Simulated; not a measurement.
# RbMn: a trial structure relaxed, part 2 of 4

Aim: relax RbMn from this start, hexagonal BN type (P6_3/mmc, No. 194), and see where it ends.

DFT PBE, scalar-relativistic, plane waves, PAW.

## Step 3: A loose first relaxation

Contents of input.yaml:

```yaml
crystal:
  lattice:
    - [3.9739337535, 0.0, 0.0]
    - [-1.9869668768, 3.4415275835, 0.0]
    - [0.0, 0.0, 10.5715875468]
  atoms:
    - { symbol: Rb, position: [0.3333333333, 0.6666666667, 0.25] }
    - { symbol: Rb, position: [0.6666666667, 0.3333333333, 0.75] }
    - { symbol: Mn, position: [0.3333333333, 0.6666666667, 0.75], spin: 3.0 }
    - { symbol: Mn, position: [0.6666666667, 0.3333333333, 0.25], spin: 3.0 }
basis:
  ecutwfc: 420
kpoints:
  mp_grid: { grid: [6, 6, 2] }
hamiltonian:
  xc: pbe
scf:
  occupations: { method: gaussian, width: 0.1 }
  lower_state_search: "off"
output:
  forces: true
  stress: true
  eigenvalues: true
  populations: true
magnetization:
  spin_polarized: true
relax:
  adjacent_minimum: "off"
  f_tol: 0.04
  max_steps: 70
  cell: { stress_tol: 0.4 }
```

Started as:

```sh
$ dft run input.yaml --threads 1 --pin off --max-ram 2560MiB --backend cpu --events-out ev --progress --plain --runs-dir out
```

Output:

```text
Warning: RAYON_NUM_THREADS=1 ignored (pool sized by the plan → 1); use --threads N
Engine: dft, x86_64-unknown-linux-gnu
Pseudopotentials: kind: paw
Pseudopotential: Rb, paw, valence charge 9, recommended cutoff 420 eV (normal), Rb.paw
Pseudopotential: Mn, paw, valence charge 15, recommended cutoff 420 eV (normal), Mn.paw
Functional definition: PBE
  parameter kappa = 0.804
  parameter beta = 0.06672455060314922
  exchange = pbe_x(kappa = kappa, mu = beta*pi^2/3)
  correlation = pbe_c(beta = beta)
Crystal: 4 atoms, lattice volume = 144.581 Å³
Basis set: ecut = 420 eV, 2831 PW (Γ), exchange–correlation on 54×54×144 points (8 copies of the dense FFT grid, shifted against one another)
Bands: 33, of which v1, the nominal top of the filled ones, is band 24 counted from 1 (23 counted from 0)
Symmetry: 24 space group operations
Space group: P63/mmc (ITA 194), of the structure as read, at distance tolerance 5.2e-5 Å
Magnetic group: BNS 194.263 (UNI 1493), of the structure as read, at distance tolerance 5.2e-5 Å
k-points: 14 of 72
Non-local potential: Rb, projectors of the file, l = 0: 3, l = 1: 2, l = 2: 2
Non-local potential: Mn, projectors of the file, l = 0: 3, l = 1: 2, l = 2: 3, l = 3: 1
PAW form: soft (Blöchl's): semilocal exchange-correlation on the pseudo side does not see the compensation charge
PAW one-centre angular grid: Rb, 110 points (default); XC on 64 Gauss nodes
PAW one-centre angular grid: Mn, 590 points (default); XC on 64 Gauss nodes
Initial density: superposition of atomic densities (chi_scale 0.1, normalization cell)
Starting moments: Σ|m| = 6 μB on 2 of 4 sites
Initial wavefunctions: pseudopotential atomic-orbital guess
Functional: x = pbe(κ = 0.804, μ = 0.2195149727645171), c = pbe(β = 0.06672455060314922)
SCF iter   1: F=—  HF=-14327.853812 eV  |F-HF|=—  |Δ(HF+E_count)|=         —  Δρ=1.34e-1 (↑7.45e-2 ↓1.34e-1)  dr2=7.03e1  dr2_m=1.42e0  M=4.081 μB ∫|m|=4.239 μB  β_m=0.30  ethr=3.10e-3  ⟨swp⟩=6.7  Hψ=4290  notcnv=0  defer=2
preconditioner: auto → none  [metal: Δε(μ)=0.010 eV  Ē_g=8.798 eV  σ=0.100 eV  W_gap=0.06  n_scr=36 (ndim 8)  ℏωp=16.3 eV  f_vac=0.156  D(μ)=8.58/eV (n_scr^D=82)  sad-step TF]
SCF iter   2: F=—  HF=-14319.615729 eV  |F-HF|=—  |Δ(HF+E_count)|=    8.24e0  Δρ=3.54e-2 (↑3.54e-2 ↓2.83e-2)  dr2=3.28e0  dr2_m=5.48e-2  M=6.111 μB ∫|m|=6.382 μB  β_m=0.30  ethr=3.10e-3  ⟨swp⟩=3.9  Hψ=2500  notcnv=0  defer=66
preconditioner: auto → Kerker (q_TF=auto, 2.270 Å⁻¹)  [metal: Δε(μ)=0.020 eV  Ē_g=8.478 eV  σ=0.100 eV  W_gap=0.11  n_scr=36 (ndim 8)  ℏωp=16.3 eV  f_vac=0.131  D(μ)=7.19/eV (n_scr^D=64)]
spin=Collinear: Kerker preconditioning applied to the charge; magnetization (m = ρ↑ − ρ↓) channel mixes plain (no charge-response kernel on spin).
SCF iter   3: F=—  HF=-14318.846785 eV  |F-HF|=—  |Δ(HF+E_count)|=   7.69e-1  Δρ=1.37e-2 (↑1.37e-2 ↓1.33e-2)  dr2=2.17e0  dr2_m=3.19e-2  M=5.946 μB ∫|m|=6.165 μB  β_m=0.30  ethr=3.10e-3  ⟨swp⟩=2.5  Hψ=1834  notcnv=0  defer=55
SCF iter   4: F=—  HF=-14318.211701 eV  |F-HF|=—  |Δ(HF+E_count)|=   6.35e-1  Δρ=1.23e-2 (↑7.64e-3 ↓1.23e-2)  dr2=4.49e-1  dr2_m=6.59e-2  M=6.196 μB ∫|m|=6.549 μB  β_m=0.30  ethr=3.10e-3  ⟨swp⟩=3.0  Hψ=1936  notcnv=0  defer=56
Mixer restart at iter 4: flushing history
spin-set hold released at iteration 4 (the charge has settled, or the pull on large starting moments outlasts its swing): the magnetisation degrees of freedom join the quasi-Newton model from the next iteration; the mixer history was flushed
SCF iter   5: F=—  HF=-14318.193428 eV  |F-HF|=—  |Δ(HF+E_count)|=   1.83e-2  Δρ=6.81e-3 (↑6.04e-3 ↓6.81e-3)  dr2=2.02e-1  dr2_m=2.98e-2  M=6.147 μB ∫|m|=6.533 μB  β_m=0.54  ethr=9.35e-4  ⟨swp⟩=1.3  Hψ=955  notcnv=0  defer=56
SCF iter   6: F=—  HF=-14318.194106 eV  |F-HF|=—  |Δ(HF+E_count)|=   6.78e-4  Δρ=8.40e-3 (↑5.24e-3 ↓8.40e-3)  dr2=2.71e-1  dr2_m=6.49e-3  M=6.212 μB ∫|m|=6.677 μB  β_m=0.45  ethr=4.20e-4  ⟨swp⟩=2.9  Hψ=1631  notcnv=0  defer=56
SCF iter   7: F=—  HF=-14318.174842 eV  |F-HF|=—  |Δ(HF+E_count)|=   1.93e-2  Δρ=3.68e-3 (↑1.89e-3 ↓3.68e-3)  dr2=8.43e-2  dr2_m=2.05e-3  M=6.088 μB ∫|m|=6.562 μB  β_m=0.63  ethr=4.20e-4  ⟨swp⟩=2.0  Hψ=1286  notcnv=0  defer=57
SCF iter   8: F=—  HF=-14318.174422 eV  |F-HF|=—  |Δ(HF+E_count)|=   4.19e-4  Δρ=1.40e-3 (↑9.80e-4 ↓1.40e-3)  dr2=2.03e-2  dr2_m=1.39e-4  M=6.092 μB ∫|m|=6.586 μB  β_m=0.78  ethr=1.76e-4  ⟨swp⟩=1.7  Hψ=1048  notcnv=0  defer=55
SCF iter   9: F=—  HF=-14318.174584 eV  |F-HF|=—  |Δ(HF+E_count)|=   1.62e-4  Δρ=7.21e-4 (↑2.23e-4 ↓7.21e-4)  dr2=1.01e-3  dr2_m=1.77e-4  M=6.110 μB ∫|m|=6.623 μB  β_m=0.89  ethr=4.22e-5  ⟨swp⟩=1.9  Hψ=1025  notcnv=0  defer=55
SCF iter  10: F=—  HF=-14318.175348 eV  |F-HF|=—  |Δ(HF+E_count)|=   7.64e-4  Δρ=2.57e-4 (↑2.57e-4 ↓2.53e-4)  dr2=4.23e-4  dr2_m=7.06e-6  M=6.102 μB ∫|m|=6.625 μB  β_m=0.94  ethr=2.10e-6  ⟨swp⟩=2.1  Hψ=1188  notcnv=0  defer=55
SCF iter  11: F=—  HF=-14318.175436 eV  |F-HF|=—  |Δ(HF+E_count)|=   8.80e-5  Δρ=6.66e-5 (↑6.66e-5 ↓4.64e-5)  dr2=1.67e-5  dr2_m=1.76e-6  M=6.104 μB ∫|m|=6.631 μB  β_m=0.97  ethr=8.82e-7  ⟨swp⟩=1.9  Hψ=989  notcnv=0  defer=55
SCF iter  12: F=—  HF=-14318.175434 eV  |F-HF|=—  |Δ(HF+E_count)|=   1.92e-6  Δρ=3.98e-5 (↑6.87e-6 ↓3.98e-5)  dr2=1.85e-6  dr2_m=6.08e-7  M=6.104 μB ∫|m|=6.634 μB  β_m=0.99  ethr=3.48e-8  ⟨swp⟩=2.5  Hψ=1349  notcnv=0  defer=55
iter 13 did not close the SCF: its close was put off until two iterations running show no level that it waits for move by more than its bar (scf_convergence_deferred on its scf_iter line)
SCF iter  13: F=-14318.175436 eV  HF=-14318.175436 eV  |F-HF|=8.93e-8  |Δ(HF+E_count)|=   1.89e-6  Δρ=6.12e-6 (↑6.12e-6 ↓3.76e-6)  dr2=8.35e-8  dr2_m=1.78e-8  M=6.103 μB ∫|m|=6.634 μB  β_m=0.99  ethr=2.08e-10  ⟨swp⟩=10.4  Hψ=5287  notcnv=0
iter 14 did not close the SCF: its close was put off until two iterations running show no level that it waits for move by more than its bar (scf_convergence_deferred on its scf_iter line)
SCF iter  14: F=-14318.175436 eV  HF=-14318.175436 eV  |F-HF|=2.64e-8  |Δ(HF+E_count)|=   1.74e-7  Δρ=3.83e-6 (↑2.01e-6 ↓3.83e-6)  dr2=4.88e-8  dr2_m=1.51e-9  M=6.103 μB ∫|m|=6.634 μB  β_m=0.91  ethr=1.74e-10  ⟨swp⟩=3.1  Hψ=3343  notcnv=0
SCF iter  15: F=-14318.175436 eV  HF=-14318.175436 eV  |F-HF|=1.15e-9  |Δ(HF+E_count)|=   1.10e-8  Δρ=8.60e-7 (↑3.19e-7 ↓8.60e-7)  dr2=2.06e-9  dr2_m=1.64e-10  M=6.103 μB ∫|m|=6.634 μB  ethr=1.02e-10  ⟨swp⟩=2.2  Hψ=2759  notcnv=0
SCF 1 converged in 15 iterations: F = -14318.175436 eV  dr2 = 2.06e-9
relax step   1: F+E_penalty+E_count = -14318.17543635 eV  Δ(F+E_penalty+E_count) = +0.000e0 eV  max|allowed force component| = 2.128e-16 eV/Å  Δτ_max = 0.0000 Å  P = +10.314 GPa  Ω = 144.581 Å³  (15 SCF iters, dr2 threshold 1.00e-7 eV, accepted)
[... from here on, the SCF cycles and remarks between the steps are left out ...]
relax step   2: F+E_penalty+E_count = -14319.46104258 eV  Δ(F+E_penalty+E_count) = -1.286e0 eV  max|allowed force component| = 5.239e-17 eV/Å  Δτ_max = 0.0000 Å  P = +9.336 GPa  Ω = 156.749 Å³  energy of the carried Pulay correction = -1.221e-3 eV  (15 SCF iters, dr2 threshold 4.00e-7 eV, accepted)
relax step   3: F+E_penalty+E_count = -14320.80739130 eV  Δ(F+E_penalty+E_count) = -1.346e0 eV  max|allowed force component| = 3.238e-16 eV/Å  Δτ_max = 0.0000 Å  P = +8.354 GPa  Ω = 170.342 Å³  energy of the carried Pulay correction = -2.465e-3 eV  (11 SCF iters, dr2 threshold 4.00e-7 eV, accepted)
relax step   4: F+E_penalty+E_count = -14322.06170453 eV  Δ(F+E_penalty+E_count) = -1.254e0 eV  max|allowed force component| = 2.591e-16 eV/Å  Δτ_max = 0.0000 Å  P = +6.486 GPa  Ω = 177.025 Å³  energy of the carried Pulay correction = -3.172e-3 eV  (11 SCF iters, dr2 threshold 4.00e-7 eV, accepted)
relax step   5: F+E_penalty+E_count = -14322.97664690 eV  Δ(F+E_penalty+E_count) = -9.149e-1 eV  max|allowed force component| = 6.291e-16 eV/Å  Δτ_max = 0.0000 Å  P = +4.726 GPa  Ω = 188.718 Å³  energy of the carried Pulay correction = -4.169e-3 eV  (9 SCF iters, dr2 threshold 4.00e-7 eV, accepted)
relax step   6: F+E_penalty+E_count = -14323.60108260 eV  Δ(F+E_penalty+E_count) = -6.244e-1 eV  max|allowed force component| = 4.718e-16 eV/Å  Δτ_max = 0.0000 Å  P = +2.127 GPa  Ω = 200.204 Å³  energy of the carried Pulay correction = -5.101e-3 eV  (11 SCF iters, dr2 threshold 4.00e-7 eV, accepted)
relax step   7: F+E_penalty+E_count = -14323.90103500 eV  Δ(F+E_penalty+E_count) = -3.000e-1 eV  max|allowed force component| = 3.840e-16 eV/Å  Δτ_max = 0.0000 Å  P = +0.195 GPa  Ω = 199.897 Å³  energy of the carried Pulay correction = -5.236e-3 eV  (9 SCF iters, dr2 threshold 4.00e-7 eV, accepted)
relax step   8: F+E_penalty+E_count = -14324.04091328 eV  Δ(F+E_penalty+E_count) = -1.399e-1 eV  max|allowed force component| = 2.128e-16 eV/Å  Δτ_max = 0.0000 Å  P = -0.205 GPa  Ω = 191.266 Å³  energy of the carried Pulay correction = -4.740e-3 eV  (9 SCF iters, dr2 threshold 4.00e-7 eV, accepted)
relax step   9: F+E_penalty+E_count = -14324.16074315 eV  Δ(F+E_penalty+E_count) = -1.198e-1 eV  max|allowed force component| = 4.071e-16 eV/Å  Δτ_max = 0.0000 Å  P = -0.188 GPa  Ω = 181.049 Å³  energy of the carried Pulay correction = -4.080e-3 eV  (9 SCF iters, dr2 threshold 4.00e-7 eV, accepted)
relax step  10: F+E_penalty+E_count = -14324.24243061 eV  Δ(F+E_penalty+E_count) = -8.169e-2 eV  max|allowed force component| = 1.249e-16 eV/Å  Δτ_max = 0.0000 Å  P = -0.068 GPa  Ω = 170.789 Å³  energy of the carried Pulay correction = -3.366e-3 eV  (9 SCF iters, dr2 threshold 4.00e-7 eV, accepted)
relax step  11: F+E_penalty+E_count = -14324.24238730 eV  Δ(F+E_penalty+E_count) = +4.330e-5 eV  max|allowed force component| = 2.752e-16 eV/Å  Δτ_max = 0.0000 Å  P = +0.125 GPa  Ω = 164.501 Å³  energy of the carried Pulay correction = -2.900e-3 eV  (8 SCF iters, dr2 threshold 4.00e-7 eV, rejected (line search))
relax step  12: F+E_penalty+E_count = -14324.24904560 eV  Δ(F+E_penalty+E_count) = -6.615e-3 eV  max|allowed force component| = 3.007e-16 eV/Å  Δτ_max = 0.0000 Å  P = -0.024 GPa  Ω = 167.945 Å³  energy of the carried Pulay correction = -3.160e-3 eV  (10 SCF iters, accepted)
relax step  13: F+E_penalty+E_count = -14324.88481678 eV  Δ(F+E_penalty+E_count) = -6.358e-1 eV  max|allowed force component| = 3.053e-16 eV/Å  Δτ_max = 0.0000 Å  P = +4.265 GPa  Ω = 167.945 Å³  stress off target by 6.24e0 GPa  SCF on the basis re-selected at this cell (its energy is not comparable with the rows above)  (12 SCF iters)
relax step  14: F+E_penalty+E_count = -14325.11847332 eV  Δ(F+E_penalty+E_count) = -2.337e-1 eV  max|allowed force component| = 2.914e-16 eV/Å  Δτ_max = 0.0000 Å  P = +3.606 GPa  Ω = 174.920 Å³  energy of the carried Pulay correction = -6.438e-4 eV  (8 SCF iters, dr2 threshold 4.00e-7 eV, accepted)
relax step  15: F+E_penalty+E_count = -14325.40950934 eV  Δ(F+E_penalty+E_count) = -2.910e-1 eV  max|allowed force component| = 2.359e-16 eV/Å  Δτ_max = 0.0000 Å  P = +2.821 GPa  Ω = 185.219 Å³  energy of the carried Pulay correction = -2.037e-3 eV  (11 SCF iters, dr2 threshold 4.00e-7 eV, accepted)
relax step  16: F+E_penalty+E_count = -14325.69814904 eV  Δ(F+E_penalty+E_count) = -2.886e-1 eV  max|allowed force component| = 6.592e-17 eV/Å  Δτ_max = 0.0000 Å  P = +1.907 GPa  Ω = 200.198 Å³  energy of the carried Pulay correction = -4.547e-3 eV  (10 SCF iters, dr2 threshold 4.00e-7 eV, accepted)
relax step  17: F+E_penalty+E_count = -14325.89263216 eV  Δ(F+E_penalty+E_count) = -1.945e-1 eV  max|allowed force component| = 1.472e-16 eV/Å  Δτ_max = 0.0000 Å  P = +1.137 GPa  Ω = 215.054 Å³  energy of the carried Pulay correction = -6.757e-3 eV  (12 SCF iters, dr2 threshold 4.00e-7 eV, accepted)
relax step  18: F+E_penalty+E_count = -14325.99917364 eV  Δ(F+E_penalty+E_count) = -1.065e-1 eV  max|allowed force component| = 4.279e-17 eV/Å  Δτ_max = 0.0000 Å  P = +0.416 GPa  Ω = 229.957 Å³  energy of the carried Pulay correction = -8.736e-3 eV  (9 SCF iters, dr2 threshold 4.00e-7 eV, accepted)
relax step  19: F+E_penalty+E_count = -14326.01601295 eV  Δ(F+E_penalty+E_count) = -1.684e-2 eV  max|allowed force component| = 8.674e-17 eV/Å  Δτ_max = 0.0000 Å  P = -0.044 GPa  Ω = 238.827 Å³  energy of the carried Pulay correction = -9.818e-3 eV  (7 SCF iters, dr2 threshold 4.00e-7 eV, accepted)
relax step  20: F+E_penalty+E_count = -14326.11284022 eV  Δ(F+E_penalty+E_count) = -9.683e-2 eV  max|allowed force component| = 8.095e-17 eV/Å  Δτ_max = 0.0000 Å  P = +0.631 GPa  Ω = 238.827 Å³  stress off target by 8.50e-1 GPa  SCF on the basis re-selected at this cell (its energy is not comparable with the rows above)  (9 SCF iters)
relax step  21: F+E_penalty+E_count = -14326.16463277 eV  Δ(F+E_penalty+E_count) = -5.179e-2 eV  max|allowed force component| = 4.395e-17 eV/Å  Δτ_max = 0.0000 Å  P = +0.347 GPa  Ω = 253.677 Å³  energy of the carried Pulay correction = -1.094e-3 eV  (9 SCF iters, dr2 threshold 4.00e-7 eV, accepted)
relax step  22: F+E_penalty+E_count = -14326.19522433 eV  Δ(F+E_penalty+E_count) = -3.059e-2 eV  max|allowed force component| = 1.026e-16 eV/Å  Δτ_max = 0.0000 Å  P = +0.122 GPa  Ω = 269.625 Å³  energy of the carried Pulay correction = -2.899e-3 eV  (9 SCF iters, dr2 threshold 4.00e-7 eV, accepted)
relax step  23: F+E_penalty+E_count = -14326.19811966 eV  Δ(F+E_penalty+E_count) = -2.895e-3 eV  max|allowed force component| = 9.274e-17 eV/Å  Δτ_max = 0.0000 Å  P = -0.000 GPa  Ω = 278.693 Å³  energy of the carried Pulay correction = -4.039e-3 eV  (12 SCF iters, accepted)
relax step  24: F+E_penalty+E_count = -14326.20107021 eV  Δ(F+E_penalty+E_count) = -2.951e-3 eV  max|allowed force component| = 7.401e-17 eV/Å  Δτ_max = 0.0000 Å  P = +0.003 GPa  Ω = 278.693 Å³  stress off target by 2.78e-2 GPa  SCF on the basis re-selected at this cell (its energy is not comparable with the rows above)  (6 SCF iters)
basis re-selected at this cell: Δ(F+E_penalty+E_count) = -2.951e-3 eV, ΔP = +0.004 GPa vs the last step (what re-selecting the basis moved, of the pressure what is left beyond the Pulay correction that the steps carried, after the strain that the cell walked since its last selection, with what the two solves' SCF thresholds leave and, on support functions, any second-order correction that the steps lacked; it is no measure of the basis error at this ecutwfc). This SCF's stress stands 2.78e-2 GPa from its target on what of the cell is left free (relax.cell.stress_tol is 4.00e-1 GPa) and its largest allowed force component is 7.40e-17 eV/Å (relax.f_tol is 4.00e-2 eV/Å): within both
SCF converged after 6 iterations
Magnetization: 9.3641 μB (28.6821 up, 19.3179 down)
Absolute magnetization: 9.5070 μB (∫|ρ↑−ρ↓|, with the PAW one-centre terms)
Spin contamination: 0.1196 ħ² per cell (⟨S²⟩ above its minimum at these occupations)
Per-site moments (μB) at R_I (Å): [(-0.0018465017352023068, 1.5315203771167045), (-0.001846501735202407, 1.5315203771167045), (4.609135529553994, 1.5315203771167045), (4.609135529553992, 1.5315203771167045)]
Free energy (F): -14326.201070 eV
Harris-Foulkes:  -14326.201070 eV  (|F-HF|=1.44e-9)
Internal energy: -14326.144217 eV  (E = F + TS)
E sigma→0 (E₀):  -14326.172644 eV
Entropy (-TS):   -0.056853 eV (-14.213 meV/atom)
Fermi energy:    2.079265 eV
--- Per-component energies (eV) ---
  E_band       = -1112.834751
  E_kinetic    = 973.833614
  E_local      = -8336.146635  (includes V_loc(G=0)·N_el)
  E_nonlocal   = 856.332454
  E_hartree    = 3317.031836
  E_xc         = -474.989511
  E_vxc        = -546.488632  (∫ρ·V_xc dr)
  E_paw        = -7850.833752  (= ΣΔE_a)
  E_vpaw       = -694.434390  (= ΣTr[D̂ρ^β])
  E_aug_tail   = -0.000021  (compensation charges beyond the density's cutoff)
  E_ewald      = -2811.372201
  E_smearing   = -0.056853  (= −TS)
  E_closure    = -0.000000  (closes the sum)
  Σ components = -14326.201070   (vs F -14326.201070, Δ=0.00e0)
--- Forces (eV/Å), atoms counted from 1 ---
  atom   1  Rb    -0.00000000     0.00000000    -0.00000000
  atom   2  Rb     0.00000000    -0.00000000     0.00000000
  atom   3  Mn     0.00000000     0.00000000     0.00000000
  atom   4  Mn    -0.00000000    -0.00000000    -0.00000000
  max |Σ_I F_I| component: 1.85e-17 eV/Å
--- Stress (GPa, compression-positive) ---
        0.018520      -0.000000      -0.000000
       -0.000000       0.018520      -0.000000
       -0.000000      -0.000000      -0.027780
  P = ⅓ Tr σ = 0.0031 GPa (0.031 kbar)
--- Band table (eV; the first three rows and the last of 28) ---
  k-point 0 ↑: bands = ["-80.2437", "-80.2437", "-49.0748", "-49.0748", "-49.0748", "-49.0748", "-48.8528", "-48.8528", "-26.2691", "-26.2671", "-10.3940", "-10.3940", "-10.3829", "-10.3743", "-10.3743", "-10.3368", "-1.4930", "-1.4930", "-1.4907", "-1.4907", "-1.4473", "-1.4412", "-1.3262", "-1.2950", "-1.2950", "-1.2363", "-1.2363", "-0.0740", "2.5643", "3.1797", "3.1797", "3.5398", "3.5398"]
[... 3 lines left out ...]
--- Relaxed structure (21 steps of the walk, 20 accepted, 3 SCFs on fresh bases) ---
  F+E_penalty+E_count = -14326.20107021 eV   max|allowed force component| = 7.401e-17 eV/Å   (the final SCF, on the basis selected at the relaxed cell)
  cell:  # Å, volume = 278.6933 Å³
    - [6.58314712188085, 4.7821544579610504e-11, -1.9176641796027669e-28]
    - [-3.2915735609818393, 5.701172644375317, -2.2860774788473554e-17]
    - [-2.7154472679010257e-32, -7.022308443034474e-17, 7.425553343596143]
  atoms:
    - { symbol: Rb, position: [0.33333333333333337, 0.6666666666666667, 0.25] }
    - { symbol: Rb, position: [0.6666666666666667, 0.3333333333333333, 0.75] }
    - { symbol: Mn, position: [0.33333333333333337, 0.6666666666666667, 0.75] }
    - { symbol: Mn, position: [0.6666666666666667, 0.3333333333333333, 0.25] }
--- Löwdin populations: 4 sites ---
  site symbol       q [e]    m [muB]
     0     Rb      8.8593     0.0228
     1     Rb      8.8593     0.0228
     2     Mn     14.9702     4.6860
     3     Mn     14.9702     4.6860
  spilling = 0.007102 (of n_electrons = 48.000000)
```

Wall time 8.3 min (1 thread of Intel Xeon Platinum 8259CL at 2.50GHz (Skylake/Cascade Lake), shared host); peak memory 0.67 GiB.

The steps of the relaxation:

| step | energy from step 1 (eV/cell) | largest force component (eV/Å) | pressure (GPa) | volume (Å³) |
| --- | --- | --- | --- | --- |
| 1 | 0.0000 | 0.0000 | 10.31 | 144.58 |
| 2 | -1.2856 | 0.0000 | 9.34 | 156.75 |
| 3 | -2.6320 | 0.0000 | 8.35 | 170.34 |
| 4 | -3.8863 | 0.0000 | 6.49 | 177.02 |
| 5 | -4.8012 | 0.0000 | 4.73 | 188.72 |
| 6 | -5.4256 | 0.0000 | 2.13 | 200.20 |
| 7 | -5.7256 | 0.0000 | 0.19 | 199.90 |
| 8 | -5.8655 | 0.0000 | -0.21 | 191.27 |
| 9 | -5.9853 | 0.0000 | -0.19 | 181.05 |
| 10 | -6.0670 | 0.0000 | -0.07 | 170.79 |
| 11 | -6.0670 | 0.0000 | 0.13 | 164.50 |
| 12 | -6.0736 | 0.0000 | -0.02 | 167.95 |
| 13 | -6.7094 | 0.0000 | 4.26 | 167.95 |
| 14 | -6.9430 | 0.0000 | 3.61 | 174.92 |
| 15 | -7.2341 | 0.0000 | 2.82 | 185.22 |
| 16 | -7.5227 | 0.0000 | 1.91 | 200.20 |
| 17 | -7.7172 | 0.0000 | 1.14 | 215.05 |
| 18 | -7.8237 | 0.0000 | 0.42 | 229.96 |
| 19 | -7.8406 | 0.0000 | -0.04 | 238.83 |
| 20 | -7.9374 | 0.0000 | 0.63 | 238.83 |
| 21 | -7.9892 | 0.0000 | 0.35 | 253.68 |
| 22 | -8.0198 | 0.0000 | 0.12 | 269.63 |
| 23 | -8.0227 | 0.0000 | 0.00 | 278.69 |
| 24 | -8.0256 | 0.0000 | 0.00 | 278.69 |

Step 1 is the start. Steps 13, 20, 24 each repeat the geometry before them on a plane-wave basis chosen anew, so the energy can jump there without any move. Step 11 was tried and not accepted.

|  | before | after | change |
| --- | --- | --- | --- |
| a (Å) | 3.974 | 6.583 | +65.7 % |
| b (Å) | 3.974 | 6.583 | +65.7 % |
| c (Å) | 10.572 | 7.426 | -29.8 % |
| volume (Å³/atom) | 36.15 | 69.67 | +92.8 % |
| shortest distance (Å) | 2.294 | 3.713 | +61.8 % |
| space group (0.01 Å) | P6_3/mmc | P6_3/mmc | same |

The run keeps the 24 symmetry operations of the start, so it could not have lowered the symmetry.

Per atom:

```
atom  moment in the atom's sphere (μB)  Löwdin electrons
 Rb1                              0.00              8.86
 Rb2                              0.00              8.86
 Mn3                              4.61             14.97
 Mn4                              4.61             14.97
```

The Löwdin counts miss 0.34 of the 48 electrons, which the atomic orbitals do not span, so they are no charges.

(Part 2 of 4 ends here.)
